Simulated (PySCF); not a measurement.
# CH6F2Ge2: NMR shifts at several levels of theory, part 2 of 2

PySCF 2.14.0. Atoms count from 0. The steps go on from the part before.

## Step 9: Shielding tensors: PBE0/pcSseg-0

Job settings and geometry (Å):

```
{"job": {"kind": "nmr", "xc": "PBE0", "basis": "pcSseg-0", "pop": true}, "charge": 0, "multiplicity": 1}
F      2.032389    -0.149466    -1.664345
Ge     1.525066    -0.657861    -0.070569
C      0.148255     0.638999     0.470092
F      0.119296     0.675168     1.860410
Ge    -1.658323     0.213458    -0.203776
H      2.752491    -0.581732     0.849339
H      0.977787    -2.085866    -0.230210
H      0.459889     1.628639     0.092279
H     -1.591909     0.143086    -1.739607
H     -2.651144     1.295555     0.248830
H     -2.075828    -1.152432     0.365545
```

Method: GIAO PBE0/pcSseg-0 NMR shielding, non-relativistic, gas phase.

What it wrote:

```text
coarse grid: 45448 points
cycle   1  E = -4389.2179729015  dE = -1.951e+00  |g| = 6.946e-01  |ddm| = 3.303e+00
cycle   2  E = -4389.0994510420  dE =  1.185e-01  |g| = 1.118e+00  |ddm| = 1.924e+00
cycle   3  E = -4389.3003023089  dE = -2.009e-01  |g| = 8.991e-02  |ddm| = 1.241e+00
cycle   4  E = -4389.3015115098  dE = -1.209e-03  |g| = 4.512e-02  |ddm| = 1.489e-01
cycle   5  E = -4389.3018355200  dE = -3.240e-04  |g| = 6.769e-03  |ddm| = 4.262e-02
cycle   6  E = -4389.3018423406  dE = -6.821e-06  |g| = 2.117e-03  |ddm| = 7.641e-03
final grid: 92728 points
cycle   7  E = -4389.3014787691  dE =  7.946e-07  |g| = 2.937e-03  |ddm| = 5.084e-03
cycle   8  E = -4389.3014769897  dE =  1.779e-06  |g| = 4.215e-03  |ddm| = 6.647e-03
cycle   9  E = -4389.3014805507  dE = -3.561e-06  |g| = 1.763e-04  |ddm| = 3.854e-03
cycle  10  E = -4389.3014805564  dE = -5.724e-09  |g| = 1.444e-05  |ddm| = 1.931e-04
cycle  11  E = -4389.3014805564  dE = -4.638e-11  |g| = 2.028e-06  |ddm| = 2.661e-05
converged SCF energy = -4389.3014805564

GIAO shielding tensors (ppm)
atom      isotropic    diamagn.    paramagn.     s11        s22        s33       span
  0 F      452.915     468.162     -15.247    359.702    442.956    556.087    196.384
  1 Ge    1508.787    2744.869   -1236.081   1407.743   1459.117   1659.503    251.760
  2 C      116.282     255.987    -139.706     60.012     85.904    202.929    142.916
  3 F      499.356     470.654      28.703    432.534    522.805    542.730    110.195
  4 Ge    1758.191    2746.555    -988.364   1673.664   1749.937   1850.973    177.310
  5 H       26.365      27.443      -1.079     19.811     21.733     37.551     17.740
  6 H       26.741      27.784      -1.043     20.490     22.926     36.807     16.317
  7 H       28.208      31.346      -3.138     26.647     27.646     30.332      3.685
  8 H       28.366      28.173       0.194     21.352     25.021     38.727     17.375
  9 H       28.014      28.242      -0.227     21.102     23.615     39.326     18.224
 10 H       28.242      28.394      -0.152     21.738     24.586     38.402     16.665
```

Wall time 7.3 s (1 thread of Arm Neoverse V2, shared host); peak memory 0.71 GiB.

This run: δ C2 77.2, F0 -274.5, F3 -321.0, Ge1 40, H5 6.47, H6 6.09 ppm.

## Step 10: Shielding tensors: PBE0/pcSseg-2

Settings changed since step 9:

```diff
@@ -1,2 +1,2 @@
-{"job": {"kind": "nmr", "xc": "PBE0", "basis": "pcSseg-0", "pop": true}, "charge": 0, "multiplicity": 1}
+{"job": {"kind": "nmr", "xc": "PBE0", "basis": "pcSseg-2", "pop": true}, "charge": 0, "multiplicity": 1}
 F      2.032389    -0.149466    -1.664345
```

With the program's defaults for keys left out, this is: GIAO PBE0/pcSseg-2 NMR shielding, non-relativistic, gas phase.

What it wrote:

```text
coarse grid: 45448 points
cycle   1  E = -4394.6653158359  dE = -1.165e+00  |g| = 1.586e+00  |ddm| = 2.307e+00
cycle   2  E = -4394.4078795963  dE =  2.574e-01  |g| = 2.111e+00  |ddm| = 1.107e+00
cycle   3  E = -4394.8167247972  dE = -4.088e-01  |g| = 3.037e-01  |ddm| = 8.090e-01
cycle   4  E = -4394.8287144616  dE = -1.199e-02  |g| = 1.263e-01  |ddm| = 1.538e-01
cycle   5  E = -4394.8303565146  dE = -1.642e-03  |g| = 1.224e-02  |ddm| = 4.618e-02
cycle   6  E = -4394.8303747908  dE = -1.828e-05  |g| = 6.214e-03  |ddm| = 9.573e-03
cycle   7  E = -4394.8303803650  dE = -5.574e-06  |g| = 1.095e-03  |ddm| = 3.221e-03
final grid: 92728 points
cycle   8  E = -4394.8302767025  dE = -6.347e-08  |g| = 1.470e-03  |ddm| = 2.241e-03
cycle   9  E = -4394.8302762709  dE =  4.316e-07  |g| = 2.255e-03  |ddm| = 1.417e-03
cycle  10  E = -4394.8302770101  dE = -7.392e-07  |g| = 1.019e-04  |ddm| = 8.683e-04
cycle  11  E = -4394.8302770122  dE = -2.143e-09  |g| = 2.919e-05  |ddm| = 7.375e-05
cycle  12  E = -4394.8302770123  dE = -6.548e-11  |g| = 5.008e-06  |ddm| = 9.447e-06
converged SCF energy = -4394.8302770123

GIAO shielding tensors (ppm)
atom      isotropic    diamagn.    paramagn.     s11        s22        s33       span
  0 F      426.594     468.519     -41.925    391.826    420.916    467.041     75.215
  1 Ge    1328.810    2754.752   -1425.942   1241.210   1288.926   1456.295    215.084
  2 C      100.259     235.941    -135.682     44.208     68.929    187.641    143.433
  3 F      463.213     465.037      -1.825    407.511    473.424    508.703    101.193
  4 Ge    1555.880    2755.835   -1199.955   1466.585   1558.960   1642.096    175.510
  5 H       25.599      27.605      -2.006     19.802     20.911     36.082     16.280
  6 H       25.787      28.661      -2.874     20.049     22.049     35.263     15.213
  7 H       25.907      28.126      -2.220     24.455     25.760     27.505      3.049
  8 H       27.164      28.786      -1.622     20.738     23.097     37.656     16.918
  9 H       26.911      27.939      -1.028     20.576     21.927     38.230     17.654
 10 H       27.185      28.864      -1.679     20.923     23.169     37.463     16.541
```

Run time: 55 s. Hardware: 1 thread of Arm Neoverse V2, shared host; peak memory 1.5 GiB.

In short: δ C2 83.9, F0 -250.8, F3 -287.4, Ge1 8, H5 5.65, H6 5.46 ppm.

## Step 11: Run by run: NMR shifts

Shifts (ppm) of some atoms, chosen among heavy atoms and hydrogens apart, with basis size and wall time:

| run | C2 | H5 | H7 | F0 | F3 | Ge1 | Ge4 | functions | time |
| --- | --- | --- | --- | --- | --- | --- | --- | --- | --- |
| PBE0/6-31G* | 77.4 | 6.03 | 5.14 | -216.9 | -272.8 | 39 | -159 | 118 | 12 s |
| PBE0/def2-SVP | 76.3 | 5.57 | 5.09 | -207.4 | -266.3 | -4 | -223 | 136 | 13 s |
| PBE0/def2-TZVP | 81.2 | 5.82 | 5.25 | -245.5 | -286.4 | 12 | -210 | 225 | 29 s |
| PBE0/cc-pVDZ | 78.9 | 5.60 | 5.23 | -226.0 | -272.5 | 11 | -189 | 126 | 13 s |
| PBE0/cc-pVTZ | 80.8 | 5.65 | 5.33 | -241.9 | -283.5 | 16 | -206 | 260 | 40 s |
| PBE0/aug-cc-pVDZ | 78.7 | 5.89 | 5.43 | -236.0 | -268.9 | -12 | -220 | 195 | 25 s |
| PBE0/pcSseg-0 | 77.2 | 6.47 | 4.62 | -274.5 | -321.0 | 40 | -210 | 89 | 7.3 s |
| PBE0/pcSseg-2 | 83.9 | 5.65 | 5.34 | -250.8 | -287.4 | 8 | -219 | 318 | 55 s |

## Step 12: Results

What follows sums up all 2 parts.

| quantity | value |
| --- | --- |
| point group | C1 |
| rotational constants (main isotopes) | 3.24, 0.95, 0.80 GHz |
| 13C shifts against TMS (PBE0/6-31G*) | 77.4 ppm |
| 1H shifts against TMS (PBE0/6-31G*, means over atoms taken as alike) | 6.03, 5.80, 5.14, 4.38 ppm |
| 19F shifts against CFCl3 (PBE0/6-31G*) | -216.9, -272.8 ppm |
| 73Ge shifts against GeMe4 (PBE0/6-31G*) | 39, -159 ppm |
| range of the shift of F0 | -274.5 to -207.4 ppm |

What this shows: Single values in the summary come from the first run of each kind that ended normally (PBE0/6-31G*), which need not be the best level. The optimisation took 6 steps and gained 0.186 eV; among the close pairs (by a distance rule), Ge4–H8 changed most, from 1.461 to 1.539 Å. No frequency check was run at this level, so the end point may be a saddle. At PBE0/6-31G*: The largest span, 194 ppm, is at Ge1, where the paramagnetic term is -1256 ppm. Across the 8 runs the shift of F0 moves most, between -274.5 (PBE0/pcSseg-0) and -207.4 ppm (PBE0/def2-SVP). Part of that comes from the computed reference. Spin-orbit coupling is left out, which matters for shieldings and couplings at and beside the heavy atoms.
